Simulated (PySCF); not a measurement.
# CH₅F₂NSi: runs on many settings, part 2 of 2

PySCF 2.14.0. Atoms count from 0.

## Step 5: Shielding tensors: PBE0/6-31++G**

The job: settings as JSON, then the geometry in Å.

```
{"job": {"kind": "nmr", "xc": "PBE0", "basis": "6-31++G**", "pop": false, "scf": {"damp": 0.3}}, "charge": 0, "multiplicity": 1}
N     -1.477877    -0.534305     0.362782
Si    -0.381534     0.723305    -0.033581
C      1.311297    -0.208874    -0.042359
F      1.306899    -1.213521    -0.970003
F      2.327162     0.624536    -0.403547
H     -2.456688    -0.328754     0.478383
H     -1.361387    -1.446902    -0.051478
H     -0.499728     1.375688    -1.340156
H     -0.362404     1.681962     1.066005
H      1.603142    -0.668480     0.911427
```

With the program's defaults for keys left out, this is: GIAO PBE0/6-31++G** NMR shielding, non-relativistic, gas phase.

The program printed:

```text
damping 0.30 in the first 6 cycles
final grid: 84200 points
cycle   1  E = -584.5515438885  dE =  4.260e-01  |g| = 6.520e-01  |ddm| = 2.966e+00
cycle   2  E = -584.5913579317  dE = -3.981e-02  |g| = 4.677e-01  |ddm| = 8.361e-01
cycle   3  E = -584.6101917400  dE = -1.883e-02  |g| = 3.398e-01  |ddm| = 5.297e-01
cycle   4  E = -584.6200424439  dE = -9.851e-03  |g| = 2.483e-01  |ddm| = 3.857e-01
cycle   5  E = -584.6252794122  dE = -5.237e-03  |g| = 1.802e-01  |ddm| = 2.773e-01
cycle   6  E = -584.6183550587  dE =  6.924e-03  |g| = 2.673e-01  |ddm| = 2.900e-01
cycle   7  E = -584.6045641388  dE =  1.379e-02  |g| = 3.863e-01  |ddm| = 4.196e-01
cycle   8  E = -584.6310757932  dE = -2.651e-02  |g| = 3.769e-03  |ddm| = 2.451e-01
cycle   9  E = -584.6310765192  dE = -7.259e-07  |g| = 3.263e-03  |ddm| = 4.659e-03
cycle  10  E = -584.6310782252  dE = -1.706e-06  |g| = 2.111e-04  |ddm| = 2.285e-03
cycle  11  E = -584.6310782351  dE = -9.851e-09  |g| = 6.931e-05  |ddm| = 3.890e-04
cycle  12  E = -584.6310782360  dE = -9.462e-10  |g| = 1.965e-05  |ddm| = 8.552e-05
converged SCF energy = -584.6310782360

GIAO shielding tensors (ppm)
atom      isotropic    diamagn.    paramagn.     s11        s22        s33       span
  0 N      275.168     329.778     -54.610    249.758    271.679    304.067     54.309
  1 Si     434.414     874.451    -440.037    397.020    433.799    472.422     75.402
  2 C       75.930     245.147    -169.217     56.685     80.236     90.870     34.185
  3 F      339.098     469.064    -129.966    216.061    340.004    461.228    245.167
  4 F      334.891     466.234    -131.342    207.974    332.254    464.445    256.471
  5 H       31.807      30.613       1.194     24.285     27.039     44.097     19.812
  6 H       31.432      32.539      -1.107     23.623     28.485     42.189     18.566
  7 H       26.875      27.744      -0.869     23.709     25.004     31.914      8.205
  8 H       27.055      28.022      -0.967     23.813     25.419     31.933      8.120
  9 H       25.216      28.630      -3.414     23.188     25.113     27.346      4.157
```

Run time: 5.5 s. Hardware: 1 thread of AMD EPYC 9R14, shared host; peak memory 0.58 GiB.

In short: δ C2 122.5, N0 -2.3, Si1 -26.6, F3 -145.9, H9 6.64, H7 4.89 ppm (means over like atoms).

## Step 6: Shielding tensors: PBE0/aug-pcSseg-1 in acetonitrile

Settings changed since step 5:

```diff
@@ -1,2 +1,2 @@
-{"job": {"kind": "nmr", "xc": "PBE0", "basis": "6-31++G**", "pop": false, "scf": {"damp": 0.3}}, "charge": 0, "multiplicity": 1}
+{"job": {"kind": "nmr", "xc": "PBE0", "basis": "aug-pcSseg-1", "solvent": "acetonitrile", "pop": true, "scf": {"damp": 0.1}, "grid": 1}, "charge": 0, "multiplicity": 1}
 N     -1.477877    -0.534305     0.362782
```

With the program's defaults for keys left out, this is: GIAO PBE0/aug-pcSseg-1 NMR shielding, non-relativistic, IEF-PCM acetonitrile.

The program printed:

```text
damping 0.10 in the first 6 cycles
final grid: 39672 points
cycle   1  E = -584.5429668953  dE =  4.074e-01  |g| = 6.869e-01  |ddm| = 3.228e+00
cycle   2  E = -584.5082507269  dE =  3.472e-02  |g| = 8.349e-01  |ddm| = 1.067e+00
cycle   3  E = -584.4634640905  dE =  4.479e-02  |g| = 9.987e-01  |ddm| = 1.172e+00
cycle   4  E = -584.3697326162  dE =  9.373e-02  |g| = 1.232e+00  |ddm| = 1.445e+00
cycle   5  E = -584.2811038272  dE =  8.863e-02  |g| = 1.468e+00  |ddm| = 1.692e+00
cycle   6  E = -583.7801459899  dE =  5.010e-01  |g| = 2.214e+00  |ddm| = 2.464e+00
cycle   7  E = -583.1722115116  dE =  6.079e-01  |g| = 3.047e+00  |ddm| = 3.134e+00
cycle   8  E = -584.6181982533  dE = -1.446e+00  |g| = 1.781e-01  |ddm| = 1.590e+00
cycle   9  E = -584.6227284075  dE = -4.530e-03  |g| = 7.696e-02  |ddm| = 1.692e-01
cycle  10  E = -584.6238565292  dE = -1.128e-03  |g| = 1.141e-02  |ddm| = 6.999e-02
cycle  11  E = -584.6238828504  dE = -2.632e-05  |g| = 3.494e-03  |ddm| = 1.403e-02
cycle  12  E = -584.6238853824  dE = -2.532e-06  |g| = 4.689e-04  |ddm| = 3.679e-03
cycle  13  E = -584.6238854304  dE = -4.799e-08  |g| = 1.408e-04  |ddm| = 7.955e-04
cycle  14  E = -584.6238854349  dE = -4.494e-09  |g| = 4.635e-05  |ddm| = 2.140e-04
cycle  15  E = -584.6238854351  dE = -2.700e-10  |g| = 2.250e-05  |ddm| = 5.283e-05
converged SCF energy = -584.6238854351

GIAO shielding tensors (ppm)
atom      isotropic    diamagn.    paramagn.     s11        s22        s33       span
  0 N      266.508     313.910     -47.402    239.010    261.438    299.077     60.068
  1 Si     389.338     873.133    -483.795    349.798    385.571    432.644     82.846
  2 C       57.421     232.354    -174.933     38.117     61.962     72.184     34.068
  3 F      332.414     483.494    -151.080    198.238    329.241    469.762    271.524
  4 F      330.184     483.257    -153.074    194.042    323.306    473.203    279.161
  5 H       30.911      32.057      -1.146     23.402     25.954     43.377     19.976
  6 H       30.815      30.389       0.426     22.941     27.895     41.608     18.667
  7 H       26.693      24.908       1.786     23.533     24.806     31.741      8.208
  8 H       26.872      24.871       2.001     23.675     25.345     31.596      7.921
  9 H       24.898      24.150       0.748     22.801     24.964     26.930      4.129
```

It took 9.3 s on 1 thread of AMD EPYC 9R14, shared host; peak memory 0.82 GiB.

This run: σ C2 57.4, N0 266.5, Si1 389.3, F3 331.3, H9 24.90, H7 26.78 ppm (means over like atoms).

## Step 7: Run by run: NMR shifts

Isotropic shieldings (ppm), means over like atoms, with basis size and wall time:

| run | C2 | H9 | H7 | H5 | N0 | Si1 | F3 | functions | time |
| --- | --- | --- | --- | --- | --- | --- | --- | --- | --- |
| PBE0/pcSseg-1 | 59.4 | 25.21 | 26.93 | 31.47 | 268.2 | 390.9 | 328.4 | 117 | 6 s |
| PBE0/6-31++G** | 75.9 | 25.22 | 26.97 | 31.62 | 275.2 | 434.4 | 337.0 | 124 | 5.5 s |
| PBE0/aug-pcSseg-1 in acetonitrile | 57.4 | 24.90 | 26.78 | 30.86 | 266.5 | 389.3 | 331.3 | 182 | 9.3 s |

## Step 8: Outcome

What follows sums up all 2 parts.

| quantity | value |
| --- | --- |
| ¹³C shifts against TMS (PBE0/pcSseg-1) | 127.5 ppm |
| ¹H shifts against TMS (PBE0/pcSseg-1, means over atoms taken as alike) | 6.50, 4.78, 0.25 ppm |
| ¹⁵N shifts against NH3 (PBE0/pcSseg-1) | -0.5 ppm |
| ²⁹Si shifts against TMS (PBE0/pcSseg-1) | -41.8 ppm |
| ¹⁹F shifts against CFCl3 (PBE0/pcSseg-1, means over atoms taken as alike) | -157.5 ppm |
| lowest singlet (PBE0/def2-SVPD) | 6.35 eV (195 nm), f = 0.018 |
| brightest single state of those computed | state 5, 8.00 eV, f = 0.042 |
| lowest triplet | 5.96 eV |
| largest coupling of the table (wB97X/pcSseg-0) | ²J(F,F) F3–F4, 809.2 Hz |
| range of the shielding of Si1 | 389.3 to 434.4 ppm |

In words: Single values in the summary come from the first sound run of each kind (PBE0/pcSseg-1; PBE0/def2-SVPD; wB97X/pcSseg-0), which need not be the best level. H9 (hydrogen on an sp3 CH bonded to 2 F and Si) lies farthest downfield among hydrogen, at 6.50 ppm; its carbon carries F, an electronegative neighbour. At PBE0/pcSseg-1: Shielding is most anisotropic at F3, F4 (span 261 ppm, paramagnetic term -145 ppm). The first singlet state (HOMO→LUMO 0.99) lies at 6.35 eV and is weak; of the 6 states computed, the strongest absorption comes from state 5 at 8.00 eV. The lowest triplet lies 0.39 eV below the lowest singlet (triplets in Tamm-Dancoff, singlets in full TDDFT). At PBE0/def2-SVPD, states above −ε(HOMO) (7.85 eV) lie where TDDFT describes them poorly and they hang on the basis; the brightest is among them. In the run at wB97X/pcSseg-0, the largest coupling of the table is F3–F4, 809.2 Hz, of which the Fermi-contact term gives 338.8 Hz. Couplings across rotatable bonds belong to this one conformer; where others are populated, the observed values are averages, and the simulated multiplets take (2 J gauche + J anti)/3 across rotating chain bonds. Density functionals describe couplings to fluorine poorly, F–F couplings above all, so those rows are rough. Across the 3 runs the shielding of Si1 moves most, between 389.3 (PBE0/aug-pcSseg-1 in acetonitrile) and 434.4 ppm (PBE0/6-31++G**). Couplings from bases without tight functions are rough.
